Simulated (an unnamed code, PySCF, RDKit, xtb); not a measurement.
# Solving C2H3LiO, step by step

Task: start from the formula C2H3LiO, draw up candidate structures, narrow them down in stages, and characterise the one that lies lowest at 298.15 K.

The funnel: GFN2-xTB relaxations, single points with a density functional, relaxations at r2SCAN-D4/def2-TZVP, harmonic vibrations, and a last energy at a higher level. All values are calculated.

4 further runs of the same task are left out: 4 set aside as unsound or not needed.

### 1 Possible bonding patterns

A program enumerates the bonding patterns with one Lewis structure each (two rings at most, one unusual centre or charged pair), with their diastereomers. O–O, O–halogen and N–halogen bonds and N–N–N chains are not drawn. That gives 39 candidates.

c036 [Li][O][C]C; c054 C#[C][Li-][OH2+]; c059 [Li][C](C)=O; c073 [CH2+][Li-][CH]=O; c085 [Li][C]OC; c099 [Li][O][C]C (triplet); c105 [Li][C@@H]1CO1; c115 [Li][O]C[CH]; c145 [Li][O]C=C; c189 [Li]/[CH]=C\O; c228 [LiH-][O+]=C=C; c253 [Li][CH2]C=O; c262 C=[C+][Li-][OH]; c276 [Li][C]CO; c283 [Li][C@H]([CH])O; c338 [Li][CH2]O[CH] (triplet); c382 [Li-]1[CH]=C[OH+]1; c421 [Li]/[CH]=[O+]/[CH2-]; c464 [Li]/[CH]=[O+]\[CH2-]; c471 [LiH-][O+]1C=C1; c493 [Li][CH2]O[CH]; c502 [Li]/[CH]=C/O; c520 [LiH-][OH+]C#C; c560 [Li][CH2][C]O; c663 [CH3][Li-][C+]=O; c681 [Li-]1[CH2]C=[O+]1; c682 C[C+]1[Li-][O]1; c692 [Li][CH2][C]O (triplet); c718 [Li-]1[C@@H]2C[O+]12; c730 O[C+]1[Li-][CH2]1; c790 C=[C]1[Li-][OH+]1; c816 [Li][C]CO (triplet); c839 [Li-]1[CH+]C[O]1; c849 [Li][C]OC (triplet); c850 [Li-]1[CH+]O[CH2]1; c900 [Li][C](=C)O; c908 [Li][O]C[CH] (triplet); c953 O[C@@H]1[Li-][CH+]1; c998 [Li][C@H]([CH])O (triplet).

Candidates are built by distance geometry, with a force field where one applies, in up to four conformers (letters a to d). 6 starts with atoms placed at random are added, to find patterns that the rules miss.

### 2 Cheap relaxation of all starts

All 57 starts are relaxed the same way. One of them, c115a (enumerated, embedded by distance geometry and UFF), in full:

The input, start.xyz:

```xyz
7
c115a
C     -0.382326    -1.596230    -1.403429
C     -0.412837    -1.726604    -2.903893
Li    -0.575101    -2.451975     1.040001
O     -0.657388    -2.791057    -0.777142
H     -1.132658    -0.814106    -1.084985
H      0.658192    -1.234019    -1.089026
H     -1.414144    -2.038709    -3.202243
```

Run with:

```sh
$ xtb start.xyz --gfn 2 --opt
```

Output (excerpt; [...] marks lines left out):

```text
* xtb version 6.7.1
[...]
          :  # basis functions                  19          :
[...]
          :  # electrons                        18          :
[...]
          :  Hamiltonian                  GFN2-xTB          :
[...]
          :  net charge                          0          :
          :  unpaired electrons                  0          :
[...]
   *** convergence criteria satisfied after 12 iterations ***
[...]
   *** GEOMETRY OPTIMIZATION CONVERGED AFTER 32 ITERATIONS ***
[...]
   *** convergence criteria satisfied after 3 iterations ***
[...]
         ::                     SUMMARY                     ::
         :::::::::::::::::::::::::::::::::::::::::::::::::::::
         :: total energy             -10.147727355568 Eh    ::
         :: gradient norm              0.000216226531 Eh/a0 ::
         :: HOMO-LUMO gap              2.552511918871 eV    ::
         ::.................................................::
         :: SCC energy               -10.281558434933 Eh    ::
         :: -> isotropic ES            0.074076524487 Eh    ::
         :: -> anisotropic ES          0.009235953450 Eh    ::
         :: -> anisotropic XC          0.001187658835 Eh    ::
         :: -> dispersion             -0.002665677285 Eh    ::
         :: repulsion energy           0.133831079365 Eh    ::
         :: add. restraining           0.000000000000 Eh    ::
         :: total charge               0.000000000000 e     ::
         :::::::::::::::::::::::::::::::::::::::::::::::::::::
[...]
         9        2.0000           -0.3233999              -8.8002 (HOMO)
        10                         -0.2295969              -6.2476 (LUMO)
[...]
     #   Z          covCN         q      C6AA      α(0)
     1   6          2.872     0.132    25.100     8.213
     2   6          2.834    -0.165    32.281     9.311
     3   3          0.775     0.569    40.437    20.307
     4   8          1.518    -0.569    24.546     6.682
     5   1          0.926     0.016     2.796     2.615
     6   1          0.924    -0.002     3.087     2.747
     7   1          0.926     0.018     2.757     2.597
[...]
     #   Z sym  total        # sym  WBO       # sym  WBO       # sym  WBO
 ---------------------------------------------------------------------------
     1   6      3.953 --     2      1.831     4      1.153     6      0.944
     2   6      3.959 --     1      1.831     5      0.980     7      0.967
                             4      0.155
     3   3      0.795 --     4      0.715
     4   8      2.055 --     1      1.153     3      0.715     2      0.155
     5   1      1.000 --     2      0.980
     6   1      1.000 --     1      0.944
     7   1      1.000 --     2      0.967
 ---------------------------------------------------------------------------
[...]
molecular dipole:
                 x           y           z       tot (Debye)
 q only:       -0.423      -1.233       1.254
   full:       -0.534      -1.585       1.622       5.922
molecular quadrupole (traceless):
[...]
          | TOTAL ENERGY              -10.147727355568 Eh   |
          | GRADIENT NORM               0.000216226531 Eh/α |
          | HOMO-LUMO GAP               2.552511918871 eV   |
           -------------------------------------------------
[...]
```

### 3 What the search left

57 of the 57 relaxations converged; 21 ended on a minimum already found. 36 distinct structures remain, the lowest 22 here:

```csv
label,start,SMILES after,spin,energy (kcal/mol),note
c073a,drawn,[Li][O]C=C,singlet,0.0,bonds changed
c228a,drawn,[CH2][C]1[LiH][O]1 ‡,singlet,13.6,bonds changed
c059a,drawn,[CH3][C]1[Li][O]1 ‡,singlet,30.1,bonds changed
c036b,drawn,[CH3][C]1[Li][O]1 ‡,singlet,30.8,bonds changed
c663a,drawn and random,[Li][O][C][CH3] ‡,singlet,32.6,bonds changed
c520a,drawn and random,[CH][C]1[LiH][OH]1 ‡,singlet,35.9,bonds changed
c790a,drawn,[CH2][C]1[Li][OH]1 ‡,singlet,37.7,
c242,random,[OH][Li]1[CH][CH]1 ‡,singlet,39.4,
c105a,drawn,[Li]1[CH]2[CH2][O]12 ‡,singlet,40.1,bonds changed
c382a,drawn,[Li]1[CH][CH][OH]1 ‡,singlet,40.8,
c803,random,[H][H].[Li][O][C][CH] ‡,singlet,42.7,fell apart
c189a,drawn,[Li]/[CH]=C\O,singlet,49.5,
c560a,drawn,[CH2]1[Li]2[OH][C]12 ‡,singlet,51.3,bonds changed
c560b,drawn,[OH][C]1[Li][CH2]1 ‡,singlet,52.0,bonds changed
c283a,drawn,[Li][CH][CH][OH] ‡,singlet,54.9,bonds changed
c054a,drawn,[CH][C][Li][OH2] ‡,singlet,57.8,
c276b,drawn,[CH][C][Li]1[H][OH]1 ‡,singlet,59.8,bonds changed
c471a,drawn,[LiH][O]1[CH][CH]1 ‡,singlet,74.4,
c085a,drawn,[C][O][Li][CH3] ‡,singlet,74.6,bonds changed
c099a,drawn,[Li][O][C]C,triplet,77.8,
c493a,drawn,[Li]1[CH][O][CH2]1 ‡,singlet,79.7,bonds changed
c421a,drawn,[CH2][O]1[Li][CH]1 ‡,singlet,79.9,bonds changed
```

‡ marks the bonded skeleton alone, with all bonds drawn single: no Lewis structure was assigned that passes a check against the bond lengths.

GFN2-xTB has no spin polarisation, so it can't rank spin states and is rough for open shells.

### 4 Second filter: single points

A choice of the minima (the low ones first, few conformers of a pattern, up to a cap) and the lowest that fell apart get a single point at r2SCAN-D4/def2-SVP on the tight-binding geometry, and one at HF/STO-3G for comparison. The lowest singlets are also tried as triplets at the same geometry (label ending in t). The first, c073a:

The input, input.yaml:

```yaml
crystal:
  periodic: [false, false, false]
  atoms:
    - {symbol: C, position_ang: [-0.780776, -2.360911, -0.466893]}
    - {symbol: C, position_ang: [-0.577525, -2.112748, -1.754799]}
    - {symbol: Li, position_ang: [0.275015, 0.507047, -2.514002]}
    - {symbol: O, position_ang: [-0.183643, -0.959073, -2.267255]}
    - {symbol: H, position_ang: [-1.102002, -3.327709, -0.128178]}
    - {symbol: H, position_ang: [-0.627666, -1.592741, 0.275397]}
    - {symbol: H, position_ang: [-0.737201, -2.902458, -2.494034]}
basis:
  gaussian: {orbitals: def2-SVP}
hamiltonian: {xc: r2scan, dispersion: d4}
scf: {lower_state_search: "off"}
```

Run with:

```sh
$ dft run input.yaml --threads 2 --pin off --max-ram 4350MiB --events-out events.jsonl --progress --plain --runs-dir runs
```

Output (excerpt; [...] marks lines left out):

```text
Warning: RAYON_NUM_THREADS=2 ignored (pool sized by the plan → 2); use --threads N
Functional definition: r2SCAN
  name "r2SCAN"
[...]
769 factors; their error is unknown
[...]
mean field -4369.05907555 eV, -160.5599595720 hartree, gradient 1.6e-6 eV, S^2 0.000000; 0 other end points of the search recorded, 0 dependent functions left out
reference -4369.05909057 eV, -160.5599601239 hartree; 13, 13 occupied and 53, 53 virtual orbitals, 769 factors
Total energy: -4369.08239627 eV, -160.5608165926 hartree
Checks for a lower state left out: stability, starts, cluster_reference, orbital_swaps, neighbouring_geometries, increment
```

It took 0.81 s on 2 threads of Arm Neoverse V2, shared host.

Relative energies in kcal/mol, each column from its lowest structure that stays in one piece:

| label | SMILES | spin | GFN2-xTB | HF/STO-3G | r2SCAN-D4/def2-SVP |
| --- | --- | --- | --- | --- | --- |
| c073a | [Li][O]C=C | singlet | 0.0 | 5.7 | 0.0 |
| c059a | [CH3][C]1[Li][O]1 ‡ | singlet | 30.1 | 0.0 | 19.5 |
| c036b | [CH3][C]1[Li][O]1 ‡ | singlet | 30.8 | 0.7 | 20.2 |
| c803 | [H][H].[Li][O][C][CH] ‡ | singlet | 42.7 | 71.9 | 50.6 |
| c228a | [CH2][C]1[LiH][O]1 ‡ | singlet | 13.6 | 65.2 | 65.3 |
| c059at | [CH3][C]1[Li][O]1 ‡ | triplet | – | – | 67.5 |
| c073at | [Li][O]C=C | triplet | – | – | 76.2 |

‡ marks the bonded skeleton alone, with all bonds drawn single: no Lewis structure was assigned that passes a check against the bond lengths.

### 5 Refinement at r2SCAN-D4/def2-TZVP

3 candidates are relaxed at r2SCAN-D4/def2-TZVP (chosen among the lowest in one piece). The first, c073a:

input.yaml, as its differences from that of step 4:

```diff
@@ -11,4 +11,5 @@
 basis:
-  gaussian: {orbitals: def2-SVP}
-hamiltonian: {xc: r2scan, dispersion: d4}
+  gaussian: {orbitals: def2-TZVP}
+hamiltonian: {xc: {name: r2SCAN}, dispersion: d4}
 scf: {lower_state_search: "off"}
+relax: {f_tol: 0.003}
```

Run with:

```sh
$ dft run input.yaml --threads 2 --pin off --max-ram 4350MiB --events-out events.jsonl --progress --plain --runs-dir runs
```

Output (excerpt; [...] marks lines left out):

```text
Warning: RAYON_NUM_THREADS=2 ignored (pool sized by the plan → 2); use --threads N
[...]
[... 2 set-up lines as earlier in the session ...]
[...]
772 factors; their error is unknown
[...]
mean field -4374.05613532 eV, -160.7435981315 hartree, gradient 7.4e-6 eV, S^2 0.000000; 0 other end points of the search recorded, 0 dependent functions left out
[...]
reference -4374.05614910 eV, -160.7435986377 hartree; 13, 13 occupied and 112, 112 virtual orbitals, 772 factors
relax step   1: F+E_penalty+E_count = -4374.07944103 eV  Δ(F+E_penalty+E_count) = +0.000e0 eV  max|allowed force component| = 1.087e0 eV/Å  Δτ_max = 0.0000 Å  (18 SCF iters, accepted)
[...]
relax step   3: F+E_penalty+E_count = -4374.12320608 eV  Δ(F+E_penalty+E_count) = -1.325e-2 eV  max|allowed force component| = 4.495e-2 eV/Å  Δτ_max = 0.0450 Å  (22 SCF iters, accepted)
[...]
relax step  10: F+E_penalty+E_count = -4374.12600474 eV  Δ(F+E_penalty+E_count) = -1.055e-5 eV  max|allowed force component| = 1.314e-3 eV/Å  Δτ_max = 0.0011 Å  (24 SCF iters, accepted)
Total energy: -4374.12601845 eV, -160.7461662890 hartree
Atom 0 at    -0.790491    -2.383925    -0.439087 Å, force     0.000146     0.000261    -0.000102 eV/Å
Atom 1 at    -0.570831    -2.081643    -1.730539 Å, force     0.000260     0.001144    -0.000114 eV/Å
Atom 2 at     0.301209     0.541023    -2.669953 Å, force    -0.000446    -0.001314     0.000534 eV/Å
Atom 3 at    -0.179845    -0.926367    -2.212517 Å, force     0.000080     0.000179     0.000077 eV/Å
Atom 4 at    -1.113312    -3.379317    -0.163367 Å, force    -0.000003     0.000026     0.000026 eV/Å
Atom 5 at    -0.651017    -1.646971     0.345302 Å, force    -0.000012    -0.000045    -0.000164 eV/Å
Atom 6 at    -0.729511    -2.871393    -2.479604 Å, force    -0.000025    -0.000251    -0.000257 eV/Å
Dipole moment:     0.436964     1.261318    -0.626229 e Å
Checks for a lower state left out: stability, starts, cluster_reference, orbital_swaps, neighbouring_geometries, increment
```

Run time: 14 s. Hardware: 2 threads of Arm Neoverse V2, shared host.

Energy change by step (eV): 0.0000, -0.0305, -0.0438, -0.0432, -0.0447, -0.0374, -0.0456, -0.0465, -0.0466, -0.0466.

After the run. Bond lengths: C1–C2 1.344 Å, C2–O4 1.311 Å, Li3–O4 1.611 Å, C1–H5 1.082 Å, C1–H6 1.085 Å, C2–H7 1.100 Å. Angles: C1–C2–O4 126.9°, C2–O4–Li3 174.9°, C1–C2–H7 118.0°, O4–C2–H7 115.2°, C2–C1–H5 120.0°, C2–C1–H6 121.4°, H5–C1–H6 118.6°.

### 6 Ranking at r2SCAN-D4/def2-TZVP

```
label     spin  r2SCAN-D4/def2-SVP (kcal/mol)  r2SCAN-D4/def2-TZVP, relaxed (kcal/mol)   time                   note
c073a  singlet                            0.0                                      0.0   14 s                       
c036b  singlet                           20.2                                     19.8   26 s  same minimum as c059a
c059a  singlet                           19.5                                     19.8  9.9 s
```

c073a: Bond lengths: C1–C2 1.344 Å, C2–O4 1.311 Å, Li3–O4 1.611 Å, C1–H5 1.082 Å, C1–H6 1.085 Å, C2–H7 1.100 Å. Angles: C1–C2–O4 126.9°, C2–O4–Li3 174.9°, C1–C2–H7 118.0°, O4–C2–H7 115.2°, C2–C1–H5 120.0°, C2–C1–H6 121.4°, H5–C1–H6 118.6°.

c036b: Bond lengths: C1–C2 1.502 Å, C1–Li3 1.885 Å, C1–O4 1.263 Å, Li3–O4 1.789 Å, C2–H5 1.097 Å, C2–H6 1.095 Å, C2–H7 1.095 Å. Some angles: C2–C1–Li3 177.9°, C2–C1–O4 116.3°, Li3–C1–O4 65.9°, C1–Li3–O4 40.1°, C1–O4–Li3 74.0°, C1–C2–H5 112.9°, C1–C2–H6 108.7°, C1–C2–H7 108.7°, H5–C2–H6 110.4°, H5–C2–H7 110.3°.

c059a: Bond lengths: C1–C2 1.502 Å, C1–Li3 1.885 Å, C1–O4 1.263 Å, Li3–O4 1.790 Å, C2–H5 1.095 Å, C2–H6 1.097 Å, C2–H7 1.095 Å. Some angles: C2–C1–Li3 177.8°, C2–C1–O4 116.3°, Li3–C1–O4 65.9°, C1–Li3–O4 40.1°, C1–O4–Li3 74.0°, C1–C2–H5 108.7°, C1–C2–H6 112.9°, C1–C2–H7 108.7°, H5–C2–H6 110.3°, H5–C2–H7 105.5°.

### 7 Vibrations and thermal terms

The lowest few in one piece go on as finalists. Harmonic vibrations at r2SCAN-D4/def2-TZVP test each finalist and give the zero-point energy and the thermal terms. The first, c073a:

The input, input.yaml:

```yaml
crystal:
  periodic: [false, false, false]
  atoms:
    - {symbol: C, position_ang: [-0.790491, -2.383925, -0.439087]}
    - {symbol: C, position_ang: [-0.570831, -2.081643, -1.730539]}
    - {symbol: Li, position_ang: [0.301209, 0.541023, -2.669953]}
    - {symbol: O, position_ang: [-0.179845, -0.926367, -2.212517]}
    - {symbol: H, position_ang: [-1.113312, -3.379317, -0.163367]}
    - {symbol: H, position_ang: [-0.651017, -1.646971, 0.345302]}
    - {symbol: H, position_ang: [-0.729511, -2.871393, -2.479604]}
basis:
  gaussian:
    orbitals: def2-TZVP
phonons: {}
scf:
  lower_state_search: off
hamiltonian:
  xc: {name: r2SCAN}
  dispersion: d4
magnetization:
  spin_polarized: false
```

Run with:

```sh
$ dft run input.yaml --threads 2 --pin off --max-ram 4350MiB --events-out events.jsonl --progress --plain --runs-dir runs
```

Output (excerpt; [...] marks lines left out):

```text
Warning: RAYON_NUM_THREADS=2 ignored (pool sized by the plan → 2); use --threads N
[... 2 set-up lines as earlier in the session ...]
[...]
772 factors; their error is unknown
[...]
mean field -4374.10264865 eV, -160.7453074648 hartree, gradient 6.3e-7 eV, S^2 0.000000; 0 other end points of the search recorded, 0 dependent functions left out
[...]
reference -4374.10266236 eV, -160.7453079686 hartree; 13, 13 occupied and 112, 112 virtual orbitals, 772 factors
[...]
772 factors; their error is unknown
mean field -4374.10261034 eV, -160.7453060566 hartree, gradient 7.2e-6 eV, S^2 0.000000; 0 other end points of the search recorded, 0 dependent functions left out
[...]
reference -4374.10262405 eV, -160.7453065605 hartree; 13, 13 occupied and 112, 112 virtual orbitals, 772 factors
[...]
772 factors; their error is unknown
[...]
Total energy: -4374.12602233 eV, -160.7461664315 hartree
Atom 0 at    -0.790491    -2.383925    -0.439087 Å, force     0.000126     0.000211    -0.000056 eV/Å
Atom 1 at    -0.570831    -2.081643    -1.730539 Å, force     0.000264     0.001146    -0.000146 eV/Å
Atom 2 at     0.301209     0.541023    -2.669953 Å, force    -0.000468    -0.001388     0.000532 eV/Å
Atom 3 at    -0.179845    -0.926367    -2.212517 Å, force     0.000114     0.000288     0.000062 eV/Å
Atom 4 at    -1.113312    -3.379317    -0.163367 Å, force    -0.000000     0.000030     0.000021 eV/Å
Atom 5 at    -0.651017    -1.646971     0.345302 Å, force    -0.000012    -0.000042    -0.000162 eV/Å
Atom 6 at    -0.729511    -2.871393    -2.479604 Å, force    -0.000025    -0.000246    -0.000251 eV/Å
Dipole moment:     0.436965     1.261318    -0.626229 e Å
Vibrations: 111.78 135.92 517.19 713.05 768.99 778.85 986.67 1038.72 1277.16 1359.49 1436.62 1654.01 2988.75 3134.55 3232.80 cm⁻¹, zero-point energy 1.248182 eV
Checks for a lower state left out: stability, starts, cluster_reference, orbital_swaps, neighbouring_geometries, increment
```

Run time: 53 s. Hardware: 2 threads of Arm Neoverse V2, shared host.

### 8 Zero-point energy and free-energy terms

At 298.15 K and 1 atm, ideal gas, rigid rotor and harmonic oscillator:

| label | SMILES | spin | point group | lowest mode (cm⁻¹) | zero-point (kcal/mol) | G − E (kcal/mol) |
| --- | --- | --- | --- | --- | --- | --- |
| c073a | [Li][O]C=C | singlet | Cs | 112 | 28.8 | 12.0 |
| c059a | [CH3][C]1[Li][O]1 ‡ | singlet | Cs | 104 | 28.3 | 11.7 |

‡ marks the bonded skeleton alone, with all bonds drawn single: no Lewis structure was assigned that passes a check against the bond lengths.

### 9 Energies at the top level

Each finalist gets a single point at CCSD(T)/def2-TZVPP.

c073a, CCSD(T)/def2-TZVPP:

input.yaml, as its differences from that of step 7:

```diff
@@ -11,11 +11,3 @@
 basis:
-  gaussian:
-    orbitals: def2-TZVP
-phonons: {}
-scf:
-  lower_state_search: off
-hamiltonian:
-  xc: {name: r2SCAN}
-  dispersion: d4
-magnetization:
-  spin_polarized: false
+  gaussian: {orbitals: def2-TZVPP}
+correlation: {method: ccsd_t, frozen_orbitals: {H: 0, Li: 0, C: 1, O: 1}}
```

Run with:

```sh
$ dft run input.yaml --threads 2 --pin off --max-ram 4350MiB --events-out events.jsonl --progress --plain --runs-dir runs
```

Output (excerpt; [...] marks lines left out):

```text
Warning: RAYON_NUM_THREADS=2 ignored (pool sized by the plan → 2); use --threads N
Functional definition: HF
  name "HF"
[...]
967 factors; integrals over basis functions are off by at most 9.8e-4 eV
[...]
mean field -4350.20131996 eV, -159.8669498363 hartree, gradient 2.1e-6 eV, S^2 0.000000; 0 other end points of the search recorded, 0 dependent functions left out
3 core orbitals not correlated: weight in the atoms' cores, before any rotation towards them, 1.000 or more for the frozen orbitals, at most 0.000 for the correlated occupied ones
reference -4350.20131996 eV, -159.8669498363 hartree; 10, 10 occupied and 141, 141 virtual orbitals, 967 factors
second order -16.48207493 eV of doubles, -0.00000000 eV of singles
cycle   1  -16.50700173 eV  change   -2.5e-2 eV  update   9.7e-2
[...]
cycle  12  -17.00667038 eV  change   -7.3e-6 eV  update   4.5e-6
perturbative correction -0.69474597 eV, -0.0255314436 hartree
Total energy: -4367.90273632 eV, -160.5174648888 hartree
```

Wall time 16 s (2 threads of Arm Neoverse V2, shared host); peak memory 1.1 GiB.

### 10 c059a at CCSD(T)/def2-TZVPP

The input, input.yaml:

```yaml
crystal:
  periodic: [false, false, false]
  atoms:
    - {symbol: C, position_ang: [-1.023744, -1.786657, -0.856978]}
    - {symbol: C, position_ang: [-0.040255, -2.140027, -1.935401]}
    - {symbol: Li, position_ang: [-2.275828, -1.412037, 0.500748]}
    - {symbol: O, position_ang: [-1.096684, -0.565224, -0.545621]}
    - {symbol: H, position_ang: [0.661935, -2.882782, -1.541645]}
    - {symbol: H, position_ang: [0.502662, -1.268769, -2.320885]}
    - {symbol: H, position_ang: [-0.575504, -2.644500, -2.747141]}
basis:
  gaussian:
    orbitals: def2-TZVPP
correlation:
  method: ccsd_t
  frozen_orbitals: {H: 0, Li: 0, C: 1, O: 1}
```

Run with:

```sh
$ dft run input.yaml --threads 2 --pin off --max-ram 4350MiB --events-out events.jsonl --progress --plain --runs-dir runs
```

Output (excerpt; [...] marks lines left out):

```text
Warning: RAYON_NUM_THREADS=2 ignored (pool sized by the plan → 2); use --threads N
[... 2 set-up lines as earlier in the session ...]
[...]
969 factors; integrals over basis functions are off by at most 7.9e-4 eV
[...]
mean field -4349.46394389 eV, -159.8398517654 hartree, gradient 4.3e-6 eV, S^2 0.000000; 0 other end points of the search recorded, 0 dependent functions left out
3 core orbitals not correlated: weight in the atoms' cores, before any rotation towards them, 1.000 or more for the frozen orbitals, at most 0.000 for the correlated occupied ones
reference -4349.46394389 eV, -159.8398517654 hartree; 10, 10 occupied and 141, 141 virtual orbitals, 969 factors
second order -16.34662528 eV of doubles, -0.00000000 eV of singles
cycle   1  -16.42645070 eV  change   -8.0e-2 eV  update   1.0e-1
[...]
cycle  12  -16.96148254 eV  change   -1.6e-5 eV  update   9.2e-6
perturbative correction -0.69189625 eV, -0.0254267182 hartree
Total energy: -4367.11732268 eV, -160.4886014701 hartree
```

Wall time 16 s (2 threads of Arm Neoverse V2, shared host); peak memory 1.1 GiB.

(Part 1 of 2 ends here.)
